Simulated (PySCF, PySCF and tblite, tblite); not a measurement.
**C₇H₁₀O: a path driven as ring inversion, and NMR exchange**

How fast is ring inversion in C₇H₁₀O (`C=C1CCC(=O)CC1`), and when do the exchanging lines merge?

Computed with tblite 0.8.0 (tight binding) and PySCF 2.14.0 (DFT, with response routines of our own); each step states its level. Atoms count from 0 throughout.

## Step 1: The molecule as given

18 atoms, charge 0, multiplicity 1; geometry from: force field or distance geometry start.

Bonds of the start (Å): C0–C1 1.35, C0–H8 1.08, C0–H9 1.08, C1–C2 1.52, C1–C7 1.50, C2–C3 1.53, C2–H10 1.09, C2–H11 1.09, C3–C4 1.51, C3–H12 1.08, C3–H13 1.10, C4–C6 1.52, C4–O5 1.23, C6–C7 1.53, C6–H14 1.10, C6–H15 1.08, C7–H16 1.10, C7–H17 1.09.

## Step 2: GFN2-xTB relaxation, start minimum

Job settings and geometry (Å):

```
{"job": {"xc": "GFN2-xTB", "basis": "xTB", "kind": "relax"}, "charge": 0, "multiplicity": 1}
C      2.285200     0.275100    -0.481700
C      1.059400     0.188100     0.075200
C      0.528200    -1.113100     0.641600
C     -0.816400    -1.446900    -0.018000
C     -1.756200    -0.270800     0.059400
O     -2.936000    -0.397300     0.389500
C     -1.212800     1.058100    -0.446700
C      0.133900     1.364000     0.216100
H      2.940100    -0.585300    -0.562000
H      2.645400     1.218200    -0.869900
H      0.383900    -0.998000     1.720200
H      1.217400    -1.941100     0.490100
H     -0.690700    -1.728500    -1.052000
H     -1.269600    -2.303300     0.507700
H     -1.934800     1.856000    -0.204500
H     -1.120300     0.997300    -1.520700
H     -0.019300     1.576200     1.281300
H      0.553900     2.257700    -0.237300
```

The run is started by

```sh
$ OMP_NUM_THREADS=1 python ens_run.py task.json out
```

One launch serves the whole session.

What it wrote:

```text
step      E/eV     max force
  0    -656.51299    2.078
  1    -656.55027    2.348
  2    -656.59661    0.477
  3    -656.60226    0.322
  4    -656.60802    0.119
  5    -656.61038    0.107
  6    -656.61275    0.141
  7    -656.61432    0.100
  8    -656.61512    0.053
  9    -656.61550    0.046
 10    -656.61579    0.041
 11    -656.61612    0.045
 12    -656.61653    0.058
 13    -656.61699    0.060
 14    -656.61748    0.060
 15    -656.61794    0.060
 16    -656.61834    0.039
 17    -656.61866    0.043
 18    -656.61892    0.047
 19    -656.61918    0.053
 20    -656.61948    0.055
 21    -656.61983    0.052
 22    -656.62020    0.053
 23    -656.62057    0.064
 24    -656.62094    0.057
 25    -656.62134    0.045
 26    -656.62168    0.046
 27    -656.62193    0.038
 28    -656.62211    0.038
 29    -656.62230    0.029
 30    -656.62250    0.032
 31    -656.62265    0.024
 32    -656.62272    0.014
 33    -656.62275    0.013
 34    -656.62277    0.008
 35    -656.62278    0.007
 36    -656.62278    0.005
 37    -656.62279    0.005
 38    -656.62279    0.004
 39    -656.62279    0.003
```

Gain 0.110 eV; displacement 0.06 Å root mean square.

## Step 3: Relaxed scan, ring torsion 2 driven

Job settings and geometry (Å):

```
{"job": {"xc": "GFN2-xTB", "basis": "xTB", "coordinate": [["t", [2, 3, 4, 6], 1.0]], "kind": "drive"}, "charge": 0, "multiplicity": 1}
C      2.247474     0.269965    -0.496789
C      1.068356     0.185782     0.095015
C      0.516714    -1.091253     0.655769
C     -0.817071    -1.431930    -0.024864
C     -1.776885    -0.268455     0.068857
O     -2.891707    -0.368147     0.514234
C     -1.206539     1.031852    -0.448637
C      0.131310     1.348360     0.235731
H      2.898013    -0.582931    -0.592152
H      2.617344     1.197832    -0.899294
H      0.343704    -0.971159     1.729089
H      1.221440    -1.912060     0.515314
H     -0.636321    -1.638409    -1.082722
H     -1.268967    -2.314565     0.430192
H     -1.924971     1.836098    -0.283160
H     -1.042088     0.926333    -1.523949
H     -0.052379     1.539482     1.296892
H      0.563815     2.249523    -0.201183
```

What it wrote:

```text
point  coordinate     E/eV
  0     40.500     -656.60291
  1     27.200     -656.56404
  2     13.900     -656.51426
  3      0.300     -656.47073
  4    -13.300     -656.44821
  5    -27.000     -656.54660
  6    -40.300     -656.58334
  7    -53.300     -656.57690
```

The highest point is number 4, 3.6 kcal/mol above the first.

## Step 4: Relaxed scan, ring torsion 4 driven

Job settings and geometry (Å):

```
{"job": {"xc": "GFN2-xTB", "basis": "xTB", "coordinate": [["t", [4, 6, 7, 1], 1.0]], "kind": "drive"}, "charge": 0, "multiplicity": 1}
C      2.384141     0.453897     0.107668
C      1.085955     0.207176     0.049530
C      0.531899    -1.185051    -0.081808
C     -0.853912    -1.299659     0.547660
C     -1.843907    -0.350584    -0.085291
O     -3.026604    -0.576209    -0.140713
C     -1.219133     0.906635    -0.642607
C      0.050594     1.296638     0.109441
H      3.114181    -0.337269     0.086165
H      2.769330     1.456765     0.179394
H      1.212857    -1.903632     0.377555
H      0.460910    -1.440641    -1.144236
H     -1.239762    -2.318147     0.478057
H     -0.798080    -1.044928     1.610460
H     -1.956352     1.711238    -0.623885
H     -0.979898     0.709142    -1.692057
H     -0.203069     1.488450     1.157171
H      0.458163     2.223306    -0.298071
```

What it wrote:

```text
point  coordinate     E/eV
  0     45.600     -656.57087
  1     31.600     -656.50510
  2     17.300     -656.44263
  3      2.700     -656.43667
  4    -11.800     -656.47570
  5    -26.100     -656.53770
  6    -40.000     -656.59548
  7    -53.700     -656.62155
```

The highest point is number 3, 3.1 kcal/mol above the first.

## Step 5: Nudged elastic band, leg 1

Job settings and geometry (Å):

```
{"job": {"xc": "GFN2-xTB", "basis": "xTB", "kind": "neb"}, "charge": 0, "multiplicity": 1}
C      2.247474     0.269965    -0.496789
C      1.068356     0.185782     0.095015
C      0.516714    -1.091253     0.655769
C     -0.817071    -1.431930    -0.024864
C     -1.776885    -0.268455     0.068857
O     -2.891707    -0.368147     0.514234
C     -1.206539     1.031852    -0.448637
C      0.131310     1.348360     0.235731
H      2.898013    -0.582931    -0.592152
H      2.617344     1.197832    -0.899294
H      0.343704    -0.971159     1.729089
H      1.221440    -1.912060     0.515314
H     -0.636321    -1.638409    -1.082722
H     -1.268967    -2.314565     0.430192
H     -1.924971     1.836098    -0.283160
H     -1.042088     0.926333    -1.523949
H     -0.052379     1.539482     1.296892
H      0.563815     2.249523    -0.201183
```

What it wrote:

```text
image   E - E0 / eV
  0       0.0000
  1       0.0644
  2       0.1653
  3       0.1394
  4       0.0908
  5       0.0335
  6       0.0204
```

The highest point is number 2, 3.8 kcal/mol above the first.

## Step 6: Saddle search, leg 1

Job settings and geometry (Å):

```
{"job": {"xc": "GFN2-xTB", "basis": "xTB", "kind": "saddle"}, "charge": 0, "multiplicity": 1}
C      2.199502     0.315072    -0.629618
C      1.079590     0.186901     0.059678
C      0.593500    -1.112847     0.625025
C     -0.860094    -1.425080     0.235977
C     -1.709941    -0.309020    -0.334231
O     -2.815876    -0.552891    -0.755230
C     -1.165647     1.100186    -0.385059
C      0.148669     1.321077     0.360148
H      2.838014    -0.525971    -0.840830
H      2.530780     1.269006    -1.003498
H      0.659346    -1.049045     1.715544
H      1.246668    -1.926905     0.307074
H     -0.892294    -2.233560    -0.498633
H     -1.411391    -1.792758     1.106575
H     -1.943602     1.771939    -0.013046
H     -1.034373     1.332197    -1.446372
H     -0.046015     1.356032     1.435205
H      0.583164     2.275666     0.061290
```

What it wrote:

```text
step      E/eV     max force
  0    -656.45746   0.0431
  1    -656.45707   0.0768
  2    -656.45536   0.2107
  3    -656.45746   0.0289
  4    -656.45793   0.0524
  5    -656.45911   0.0376
  6    -656.45978   0.0941
  7    -656.45948   0.0091
  8    -656.45983   0.0414
  9    -656.45965   0.0062
 10    -656.45983   0.0103
 11    -656.45993   0.0097
 12    -656.45995   0.0097
 13    -656.45995   0.0000
lowest wavenumbers (cm-1): -139.1 45.8 156.7 356.3 376.4 396.0
```

Point group C1; 1 imaginary mode, 139i cm⁻¹, carried by C3, H12, H13, C2. Steps downhill from it reached both ends.

## Step 7: Nudged elastic band, leg 2

Job settings and geometry (Å):

```
{"job": {"xc": "GFN2-xTB", "basis": "xTB", "kind": "neb"}, "charge": 0, "multiplicity": 1}
C      2.384380     0.456308     0.106329
C      1.086406     0.208709     0.048002
C      0.532926    -1.183673    -0.084423
C     -0.852568    -1.299557     0.545666
C     -1.843364    -0.350423    -0.085891
O     -3.025941    -0.576753    -0.141112
C     -1.219219     0.907472    -0.642301
C      0.050767     1.297839     0.109066
H      3.115196    -0.333992     0.082996
H      2.768830     1.459322     0.179473
H      1.214380    -1.902373     0.374020
H      0.461487    -1.438251    -1.147030
H     -1.237883    -2.318303     0.475758
H     -0.796446    -1.045088     1.608530
H     -1.956667     1.711761    -0.623038
H     -0.980116     0.710333    -1.691820
H     -0.202079     1.489842     1.156998
H      0.457719     2.224511    -0.299178
```

What it wrote:

```text
image   E - E0 / eV
  0       0.0000
  1       0.0675
  2       0.1570
  3       0.1703
  4       0.1166
  5       0.0239
  6      -0.0205
```

The highest point is number 3, 3.9 kcal/mol above the first.

## Step 8: Saddle search, leg 2

Job settings and geometry (Å):

```
{"job": {"xc": "GFN2-xTB", "basis": "xTB", "kind": "saddle"}, "charge": 0, "multiplicity": 1}
C      2.318827     0.393249     0.472025
C      1.089421     0.174702     0.033939
C      0.554092    -1.205272    -0.185305
C     -0.791789    -1.331910     0.533131
C     -1.781841    -0.452480    -0.180772
O     -2.860059    -0.842999    -0.554644
C     -1.341401     0.975833    -0.410763
C      0.152125     1.316936    -0.267317
H      3.003212    -0.414341     0.666396
H      2.694869     1.387972     0.641709
H      1.258463    -1.949140     0.188639
H      0.405310    -1.385424    -1.254120
H     -1.151365    -2.361563     0.538885
H     -0.689758    -0.987558     1.565251
H     -1.922056     1.568089     0.303221
H     -1.706087     1.262116    -1.399789
H      0.280573     2.073110     0.510146
H      0.487465     1.778680    -1.200629
```

What it wrote:

```text
step      E/eV     max force
  0    -656.43206   0.0198
  1    -656.43402   0.1707
  2    -656.43264   0.0328
  3    -656.43343   0.0402
  4    -656.43458   0.0541
  5    -656.43594   0.0562
  6    -656.43739   0.0359
  7    -656.43940   0.0902
  8    -656.43825   0.0159
  9    -656.43942   0.0322
 10    -656.44058   0.0370
 11    -656.44179   0.0220
 12    -656.44344   0.0570
 13    -656.44249   0.0136
 14    -656.44343   0.0214
 15    -656.44436   0.0253
 16    -656.44531   0.0162
 17    -656.44661   0.0357
 18    -656.44787   0.0429
 19    -656.44914   0.0404
 20    -656.45088   0.0627
 21    -656.45258   0.0420
 22    -656.45459   0.1251
 23    -656.45351   0.0158
 24    -656.45469   0.0409
 25    -656.45400   0.0105
 26    -656.45468   0.0114
 27    -656.45530   0.0173
 28    -656.45589   0.0173
 29    -656.45667   0.0245
 30    -656.45737   0.0302
 31    -656.45803   0.0160
 32    -656.45877   0.0469
 33    -656.45836   0.0067
 34    -656.45877   0.0158
 35    -656.45911   0.0176
 36    -656.45941   0.0094
 37    -656.45971   0.0285
 38    -656.45955   0.0037
lowest wavenumbers (cm-1): -143.2 43.2 158.6 353.5 375.8 393.7
```

Point group C1; 1 imaginary mode, 143i cm⁻¹, carried by C6, H14, H15, C7. Steps downhill from it reached both ends.

## Step 9: Shieldings, start: PBE0/pcSseg-1 in acetonitrile

Job settings and geometry (Å):

```
{"job": {"kind": "nmr", "xc": "PBE0", "basis": "pcSseg-1", "solvent": "acetonitrile", "pop": false}, "charge": 0, "multiplicity": 1}
C      2.247474     0.269965    -0.496789
C      1.068356     0.185782     0.095015
C      0.516714    -1.091253     0.655769
C     -0.817071    -1.431930    -0.024864
C     -1.776885    -0.268455     0.068857
O     -2.891707    -0.368147     0.514234
C     -1.206539     1.031852    -0.448637
C      0.131310     1.348360     0.235731
H      2.898013    -0.582931    -0.592152
H      2.617344     1.197832    -0.899294
H      0.343704    -0.971159     1.729089
H      1.221440    -1.912060     0.515314
H     -0.636321    -1.638409    -1.082722
H     -1.268967    -2.314565     0.430192
H     -1.924971     1.836098    -0.283160
H     -1.042088     0.926333    -1.523949
H     -0.052379     1.539482     1.296892
H      0.563815     2.249523    -0.201183
```

What it wrote:

```text
coarse grid: 14888 points
cycle   1  E = -347.3478192908  dE =  1.177e+00  |g| = 7.793e-01  |ddm| = 3.820e+00
cycle   2  E = -347.1146670279  dE =  2.332e-01  |g| = 1.374e+00  |ddm| = 1.785e+00
cycle   3  E = -347.4642775736  dE = -3.496e-01  |g| = 1.649e-01  |ddm| = 1.288e+00
cycle   4  E = -347.4704807413  dE = -6.203e-03  |g| = 4.385e-02  |ddm| = 1.651e-01
cycle   5  E = -347.4708952223  dE = -4.145e-04  |g| = 1.387e-02  |ddm| = 4.521e-02
cycle   6  E = -347.4709343097  dE = -3.909e-05  |g| = 5.031e-03  |ddm| = 1.291e-02
cycle   7  E = -347.4709402830  dE = -5.973e-06  |g| = 1.038e-03  |ddm| = 3.912e-03
final grid: 143384 points
cycle   8  E = -347.5320535551  dE = -3.059e-05  |g| = 1.344e-02  |ddm| = 3.127e-02
cycle   9  E = -347.5319809809  dE =  7.257e-05  |g| = 2.385e-02  |ddm| = 2.729e-02
cycle  10  E = -347.5320905475  dE = -1.096e-04  |g| = 2.431e-03  |ddm| = 1.786e-02
cycle  11  E = -347.5320918262  dE = -1.279e-06  |g| = 1.799e-04  |ddm| = 1.813e-03
cycle  12  E = -347.5320918318  dE = -5.651e-09  |g| = 9.009e-05  |ddm| = 2.194e-04
cycle  13  E = -347.5320918335  dE = -1.620e-09  |g| = 3.866e-05  |ddm| = 9.915e-05
cycle  14  E = -347.5320918338  dE = -3.429e-10  |g| = 7.262e-06  |ddm| = 3.554e-05
converged SCF energy = -347.5320918338

GIAO shielding tensors (ppm)
atom      isotropic    diamagn.    paramagn.     s11        s22        s33       span
  0 C       71.258     251.533    -180.275    -26.291     94.441    145.625    171.916
  1 C       29.412     262.944    -233.532    -95.515     17.536    166.215    261.730
  2 C      147.765     245.963     -98.198    131.257    140.400    171.637     40.380
  3 C      139.962     250.588    -110.626    123.443    130.954    165.489     42.046
  4 C      -34.567     249.141    -283.707   -108.532   -102.395    107.227    215.758
  5 O     -292.084     398.392    -690.477   -828.068   -361.449    313.263   1141.331
  6 C      139.965     250.578    -110.613    123.444    130.948    165.502     42.058
  7 C      147.786     245.959     -98.172    131.282    140.438    171.639     40.356
  8 H       26.358      30.741      -4.384     23.587     25.003     30.484      6.897
  9 H       26.356      30.739      -4.382     23.587     25.002     30.480      6.893
 10 H       29.098      29.871      -0.773     25.997     27.497     33.800      7.803
 11 H       28.934      30.982      -2.048     24.645     28.215     33.941      9.296
 12 H       29.033      30.150      -1.116     26.799     27.381     32.920      6.122
 13 H       29.355      29.811      -0.456     25.460     28.225     34.380      8.920
 14 H       29.356      29.807      -0.451     25.461     28.227     34.380      8.920
 15 H       29.031      30.142      -1.111     26.796     27.377     32.920      6.124
 16 H       29.100      29.870      -0.770     25.998     27.499     33.804      7.807
 17 H       28.934      30.977      -2.044     24.645     28.214     33.942      9.297
```

Run time: 23 s. Hardware: 1 thread of AMD EPYC 7B13, shared host; peak memory 1 GiB.

In short: HOMO -7.20 eV, LUMO -0.54 eV; dipole 3.48 D.

## Step 10: Shieldings, saddle of leg 2: PBE0/pcSseg-1 in acetonitrile

Job settings and geometry (Å):

```
{"job": {"kind": "nmr", "xc": "PBE0", "basis": "pcSseg-1", "solvent": "acetonitrile", "pop": false}, "charge": 0, "multiplicity": 1}
C      2.164323     0.421221     0.758718
C      1.080359     0.201582     0.034925
C      0.601359    -1.167085    -0.337609
C     -0.713923    -1.411391     0.396620
C     -1.758327    -0.361305     0.109333
O     -2.932356    -0.577684     0.292013
C     -1.308478     0.986874    -0.414837
C      0.196723     1.301184    -0.475667
H      2.798096    -0.384226     1.089047
H      2.470598     1.414477     1.040405
H      1.331583    -1.927594    -0.058862
H      0.435414    -1.225380    -1.416216
H     -1.134552    -2.391916     0.163557
H     -0.536127    -1.385356     1.476771
H     -1.823767     1.732099     0.195998
H     -1.751353     1.068907    -1.411795
H      0.404725     2.219196     0.075618
H      0.475703     1.486398    -1.518019
```

What it wrote:

```text
coarse grid: 14888 points
cycle   1  E = -347.3374594038  dE =  1.185e+00  |g| = 7.989e-01  |ddm| = 3.856e+00
cycle   2  E = -347.0804444150  dE =  2.570e-01  |g| = 1.426e+00  |ddm| = 1.928e+00
cycle   3  E = -347.4599172132  dE = -3.795e-01  |g| = 1.693e-01  |ddm| = 1.411e+00
cycle   4  E = -347.4664606335  dE = -6.543e-03  |g| = 4.374e-02  |ddm| = 1.777e-01
cycle   5  E = -347.4668833082  dE = -4.227e-04  |g| = 1.299e-02  |ddm| = 4.801e-02
cycle   6  E = -347.4669167633  dE = -3.346e-05  |g| = 5.008e-03  |ddm| = 1.281e-02
cycle   7  E = -347.4669226817  dE = -5.918e-06  |g| = 1.036e-03  |ddm| = 3.968e-03
final grid: 143384 points
cycle   8  E = -347.5264035963  dE = -3.419e-05  |g| = 1.242e-02  |ddm| = 3.624e-02
cycle   9  E = -347.5263460927  dE =  5.750e-05  |g| = 2.149e-02  |ddm| = 2.656e-02
cycle  10  E = -347.5264353717  dE = -8.928e-05  |g| = 2.462e-03  |ddm| = 1.741e-02
cycle  11  E = -347.5264366533  dE = -1.282e-06  |g| = 1.544e-04  |ddm| = 1.837e-03
cycle  12  E = -347.5264366572  dE = -3.962e-09  |g| = 8.257e-05  |ddm| = 2.117e-04
cycle  13  E = -347.5264366586  dE = -1.365e-09  |g| = 3.315e-05  |ddm| = 9.016e-05
cycle  14  E = -347.5264366589  dE = -2.522e-10  |g| = 7.435e-06  |ddm| = 3.311e-05
converged SCF energy = -347.5264366589

GIAO shielding tensors (ppm)
atom      isotropic    diamagn.    paramagn.     s11        s22        s33       span
  0 C       72.951     251.110    -178.159    -25.975     98.169    146.659    172.634
  1 C       28.841     262.945    -234.104    -96.593     16.318    166.799    263.392
  2 C      152.898     246.884     -93.986    142.522    143.980    172.192     29.670
  3 C      139.681     250.497    -110.816    129.873    131.572    157.598     27.726
  4 C      -36.709     248.954    -285.663   -108.379   -101.656     99.909    208.288
  5 O     -282.615     399.292    -681.907   -821.036   -373.473    346.664   1167.700
  6 C      147.718     249.143    -101.425    132.311    136.957    173.886     41.575
  7 C      155.647     245.077     -89.430    141.892    149.767    175.283     33.391
  8 H       26.432      30.797      -4.365     23.409     25.023     30.865      7.456
  9 H       26.429      30.734      -4.305     23.739     24.996     30.551      6.812
 10 H       29.107      31.163      -2.056     24.994     27.999     34.330      9.336
 11 H       29.128      30.266      -1.138     26.441     27.134     33.808      7.367
 12 H       28.992      29.450      -0.458     24.778     28.277     33.921      9.142
 13 H       29.351      30.190      -0.839     25.867     28.698     33.488      7.621
 14 H       28.997      29.177      -0.180     23.793     29.224     33.975     10.182
 15 H       28.849      28.724       0.125     24.619     28.435     33.493      8.873
 16 H       28.996      30.863      -1.867     24.146     28.892     33.949      9.803
 17 H       28.774      29.152      -0.378     24.361     27.882     34.078      9.717
```

It took 23 s on 1 thread of AMD EPYC 7B13, shared host; peak memory 1 GiB.

This run: HOMO -7.21 eV, LUMO -0.54 eV; dipole 3.37 D.

(Part 1 of 2 ends here.)
